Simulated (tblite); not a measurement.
**GFN1-xTB (electric field (0.0007, 0.0013, 0.0035) a.u.) run of C2H4BF3 (SMILES FCCB(F)F)**

What is the energy change on altering one bond length of C2H4BF3 at GFN1-xTB (electric field (0.0007, 0.0013, 0.0035) a.u.)? Input form: a Python script.

Program for the calculation: tblite 0.8.0.

4 further runs of the same task are left out: 4 set aside as unsound or not needed.

### 1 The system as given

The species is C2H4BF3 (10 atoms), meant as a singlet with charge 0. SMILES: `FCCB(F)F`. Geometry: relaxed at GFN2-xTB. This is one conformer, not always the lowest.

Bond lengths: F1–C2 1.373 Å, C2–C3 1.529 Å, C3–B4 1.586 Å, B4–F5 1.315 Å, B4–F6 1.314 Å, C2–H7 1.094 Å, C2–H8 1.095 Å, C3–H9 1.093 Å, C3–H10 1.091 Å. Some angles: F1–C2–C3 110.0°, C2–C3–B4 113.7°, C3–B4–F5 122.9°, C3–B4–F6 122.7°, F5–B4–F6 114.3°, F1–C2–H7 106.6°, F1–C2–H8 106.3°, C3–C2–H7 111.6°, C3–C2–H8 111.6°, C2–C3–H9 107.5°.

### 2 The charge distribution at GFN1-xTB (electric field (0.0007, 0.0013, 0.0035) a.u.)

Input file run.py:

```python
import json
import numpy as np
from tblite.interface import Calculator
from tblite.library import ffi

symbols = ["F", "C", "C", "B", "F", "F", "H", "H", "H", "H"]
numbers = np.array([9, 6, 6, 5, 9, 9, 1, 1, 1, 1])
positions = np.array([  # bohr
    [-1.759014, -3.219942, 0.441138],
    [0.604391, -2.147749, 0.445333],
    [0.396105, 0.702298, 0.873809],
    [-0.980579, 2.157028, -1.356256],
    [-0.760161, 1.491013, -3.739957],
    [-2.362460, 4.186575, -0.984415],
    [1.455335, -2.582330, -1.388420],
    [1.659728, -3.070881, 1.966468],
    [2.313818, 1.440293, 1.077579],
    [-0.567182, 1.043696, 2.664703],
])

xtb = Calculator("GFN1-xTB", numbers, positions, charge=0, uhf=0)
xtb.add("spin-polarization", 1.0)
xtb.add("electric-field", ffi.new("double[3]", [0.0007, 0.0013, 0.0035]))  # atomic units
xtb.add("bond-orders")
xtb.add("molecular-multipoles")
sp = xtb.singlepoint()

thr = 0.1
print(f"Energy: {sp.get('energy'):.8f} Eh")
eps = np.atleast_2d(sp.get("orbital-energies")) * 27.211386
occ = np.atleast_2d(sp.get("orbital-occupations"))
filled = occ.sum(axis=0) if eps.shape[0] == 1 else occ[0]
homo = np.nonzero(filled > 0.5)[0].max()
print("  MO   occupation   energy/eV")
for i in range(max(0, homo - 4), min(eps.shape[1], homo + 5)):
    print(f"{i + 1:4d} {filled[i]:10.4f} {eps[0, i]:12.4f}")
mu = sp.get("dipole") * 2.541746
print(f"dipole: {np.linalg.norm(mu):.4f} D, components " + " ".join(f"{c:.4f}" for c in mu))
q = sp.get("charges")
print("atom     charge    atomic energy/Eh")
for i, (s, e) in enumerate(zip(symbols, sp.get("energies"))):
    print(f"{s:<2}{i + 1:<3} {q[i]:9.4f} {e:14.6f}")
bo = sp.get("bond-orders")
bo = bo[..., 0] if bo.ndim == 3 else bo
print("Bond orders above {}:".format(thr))
for i in range(len(symbols)):
    for k in range(i):
        if bo[i, k] > thr:
            print(f"  {symbols[k]}{k + 1}-{symbols[i]}{i + 1}  {bo[i, k]:.3f}")
print("traceless quadrupole (xx xy yy xz yz zz, e bohr^2):", np.round(sp.get("quadrupole"), 4))
out = {k: np.asarray(sp.get(k)).tolist() for k in ("energy", "gradient", "charges", "dipole", "orbital-energies", "orbital-occupations", "bond-orders", "energies", "quadrupole")}
out.update(symbols=symbols, positions=(positions * 0.529177210903).tolist())
json.dump(out, open("results.json", "w"))
```

On the command line:

```console
python run.py
```

Log:

```text
------------------------------------------------------------
  cycle        total energy    energy error   density error
------------------------------------------------------------
      1     -23.17250735040  -2.3305970E+01   2.7030085E-01
      2     -23.31349142767  -1.4098408E-01   1.5038411E-01
      3     -23.31564002747  -2.1485998E-03   5.1315889E-02
      4     -23.31723200078  -1.5919733E-03   1.8925515E-02
      5     -23.32074119524  -3.5091945E-03   2.6529024E-03
      6     -23.32079653246  -5.5337220E-05   9.3705773E-04
      7     -23.32080395774  -7.4252794E-06   3.3225443E-04
      8     -23.32080501308  -1.0553371E-06   5.0682545E-05
      9     -23.32080503129  -1.8209295E-08   1.4563415E-05
------------------------------------------------------------

 total:                                   0.005 sec
Energy: -23.32080503 Eh
  MO   occupation   energy/eV
  14     1.0000     -14.9449
  15     1.0000     -14.5578
  16     1.0000     -14.0169
  17     1.0000     -13.5385
  18     1.0000     -13.1942
  19     0.0000      -6.6528
  20     0.0000      -3.7124
  21     0.0000      -3.5835
  22     0.0000      -2.5685
dipole: 3.3599 D, components 2.9162 0.1823 1.6586
atom     charge    atomic energy/Eh
F 1     -0.2908      -5.203480
C 2      0.2147      -2.118491
C 3     -0.1725      -2.193365
B 4      0.6095      -1.417768
F 5     -0.2881      -5.189015
F 6     -0.2764      -5.180714
H 7      0.0305      -0.510052
H 8      0.0369      -0.508963
H 9      0.0649      -0.500321
H 10     0.0713      -0.498637
Bond orders above 0.1:
  C2-F5  0.948
traceless quadrupole (xx xy yy xz yz zz, e bohr^2): [ 2.0748 -1.5879 -2.3804 -0.3087  2.7191  0.3056]
```

Wall time 0.16 s (1 thread of Intel Xeon Platinum 8488C (Sapphire Rapids), shared host).

Atomic charges (e):

| atom | Mulliken |
| --- | --- |
| F1 | -0.291 |
| C2 | +0.215 |
| C3 | -0.173 |
| B4 | +0.610 |
| F5 | -0.288 |
| F6 | -0.276 |
| H7 | +0.030 |
| H8 | +0.037 |
| H9 | +0.065 |
| H10 | +0.071 |

### 3 The distorted shape at the same level

Input file script.py:

```python
# GFN1-xTB single point with population analysis
import json
import numpy as np
from tblite.interface import Calculator
from tblite.library import ffi

symbols = ["F", "C", "C", "B", "F", "F", "H", "H", "H", "H"]
numbers = np.array([9, 6, 6, 5, 9, 9, 1, 1, 1, 1])
positions = np.array([  # bohr
    [-1.759014, -3.219942, 0.441138],
    [0.604391, -2.147749, 0.445333],
    [0.396105, 0.702298, 0.873809],
    [-0.980579, 2.157028, -1.356256],
    [-0.760161, 1.491013, -3.739957],
    [-2.362460, 4.186575, -0.984415],
    [1.455335, -2.582330, -1.388420],
    [1.659728, -3.070881, 1.966468],
    [2.696953, 1.587735, 1.118289],
    [-0.567182, 1.043696, 2.664703],
])

calculator = Calculator("GFN1-xTB", numbers, positions, charge=0, uhf=0)
calculator.add("spin-polarization", 1.0)
calculator.add("electric-field", ffi.new("double[3]", [0.0007, 0.0013, 0.0035]))  # atomic units
calculator.add("bond-orders")
calculator.add("molecular-multipoles")
res = calculator.singlepoint()

thr = 0.3
print(f"E(total): {res.get('energy') * 2625.4996:.8f} kJ/mol")
eps = np.atleast_2d(res.get("orbital-energies")) * 27.211386
occ = np.atleast_2d(res.get("orbital-occupations"))
filled = occ.sum(axis=0) if eps.shape[0] == 1 else occ[0]
homo = np.nonzero(filled > 0.5)[0].max()
print(f"HOMO {eps[0, homo]:.4f} eV")
if homo + 1 < eps.shape[1]:
    print(f"LUMO {eps[0, homo + 1]:.4f} eV, gap {eps[0, homo + 1] - eps[0, homo]:.4f} eV")
mu = res.get("dipole") * 2.541746
print(f"dipole: {np.linalg.norm(mu):.4f} D, components " + " ".join(f"{c:.4f}" for c in mu))
q = res.get("charges")
print("atom     charge    atomic energy/Eh")
for i, (s, e) in enumerate(zip(symbols, res.get("energies"))):
    print(f"{s:<2}{i + 1:<3} {q[i]:9.4f} {e:14.6f}")
bo = res.get("bond-orders")
bo = bo[..., 0] if bo.ndim == 3 else bo
print("Wiberg-Mayer bond orders above {}:".format(thr))
for i in range(len(symbols)):
    for k in range(i):
        if bo[i, k] > thr:
            print(f"  {symbols[k]}{k + 1}-{symbols[i]}{i + 1}  {bo[i, k]:.3f}")
print("traceless quadrupole (xx xy yy xz yz zz, e bohr^2):", np.round(res.get("quadrupole"), 4))
out = {k: np.asarray(res.get(k)).tolist() for k in ("energy", "gradient", "charges", "dipole", "orbital-energies", "orbital-occupations", "bond-orders", "energies", "quadrupole")}
out.update(symbols=symbols, positions=(positions * 0.529177210903).tolist())
json.dump(out, open("results.json", "w"))
```

On the command line:

```console
python script.py
```

Log:

```text
------------------------------------------------------------
  cycle        total energy    energy error   density error
------------------------------------------------------------
      1     -23.15408149477  -2.3274122E+01   2.6792891E-01
      2     -23.29493919377  -1.4085770E-01   1.4913392E-01
      3     -23.29717208683  -2.2328931E-03   5.1066136E-02
      4     -23.29877451891  -1.6024321E-03   1.8562759E-02
      5     -23.30214584311  -3.3713242E-03   2.4845051E-03
      6     -23.30219451129  -4.8668178E-05   8.2814589E-04
      7     -23.30220047735  -5.9660560E-06   2.9457669E-04
      8     -23.30220128306  -8.0571817E-07   5.6558225E-05
      9     -23.30220130826  -2.5198808E-08   1.3829617E-05
------------------------------------------------------------

 total:                                   0.006 sec
E(total): -61179.92021396 kJ/mol
HOMO -13.1960 eV
LUMO -6.7801 eV, gap 6.4159 eV
dipole: 3.3028 D, components 2.8477 0.1435 1.6669
atom     charge    atomic energy/Eh
F 1     -0.2896      -5.203081
C 2      0.2135      -2.119818
C 3     -0.1540      -2.176684
B 4      0.6078      -1.419883
F 5     -0.2882      -5.189072
F 6     -0.2764      -5.180693
H 7      0.0302      -0.510256
H 8      0.0367      -0.509157
H 9      0.0512      -0.492243
H 10     0.0688      -0.501315
Wiberg-Mayer bond orders above 0.3:
  C2-F5  0.936
traceless quadrupole (xx xy yy xz yz zz, e bohr^2): [ 2.2633 -1.3085 -2.4618 -0.2626  2.7376  0.1984]
```

Wall time 0.16 s (1 thread of Intel Xeon Platinum 8488C (Sapphire Rapids), shared host).

Atomic charges (e):

| atom | Mulliken |
| --- | --- |
| F1 | -0.290 |
| C2 | +0.214 |
| C3 | -0.154 |
| B4 | +0.608 |
| F5 | -0.288 |
| F6 | -0.276 |
| H7 | +0.030 |
| H8 | +0.037 |
| H9 | +0.051 |
| H10 | +0.069 |

### 4 Results

At GFN1-xTB (electric field (0.0007, 0.0013, 0.0035) a.u.):

| quantity | value |
| --- | --- |
| first shape: total energy | -23.32081 Eh |
| first shape: dipole moment | 3.36 D |
| first shape: HOMO–LUMO gap | 6.54 eV |
| first shape: largest force on an atom | 1.178 eV/Å |
| distorted shape: total energy | -23.30220 Eh |
| distorted shape: dipole moment | 3.30 D |
| distorted shape: HOMO–LUMO gap | 6.42 eV |
| distorted shape: largest force on an atom | 3.856 eV/Å |
| energy change with the C3–H9 bond stretched from 1.093 to 1.311 Å | 0.506 eV |

**Reading.** With the C3–H9 bond stretched from 1.093 to 1.311 Å the energy rises by 0.51 eV (11.7 kcal/mol). The first shape isn't relaxed at this level, so the change isn't measured from a minimum. The largest force (first shape) is 1.18 eV/Å: the shape isn't a stationary point for this species at this level. Mulliken charges (distorted shape) run from -0.29 on F1 to +0.61 on B4.
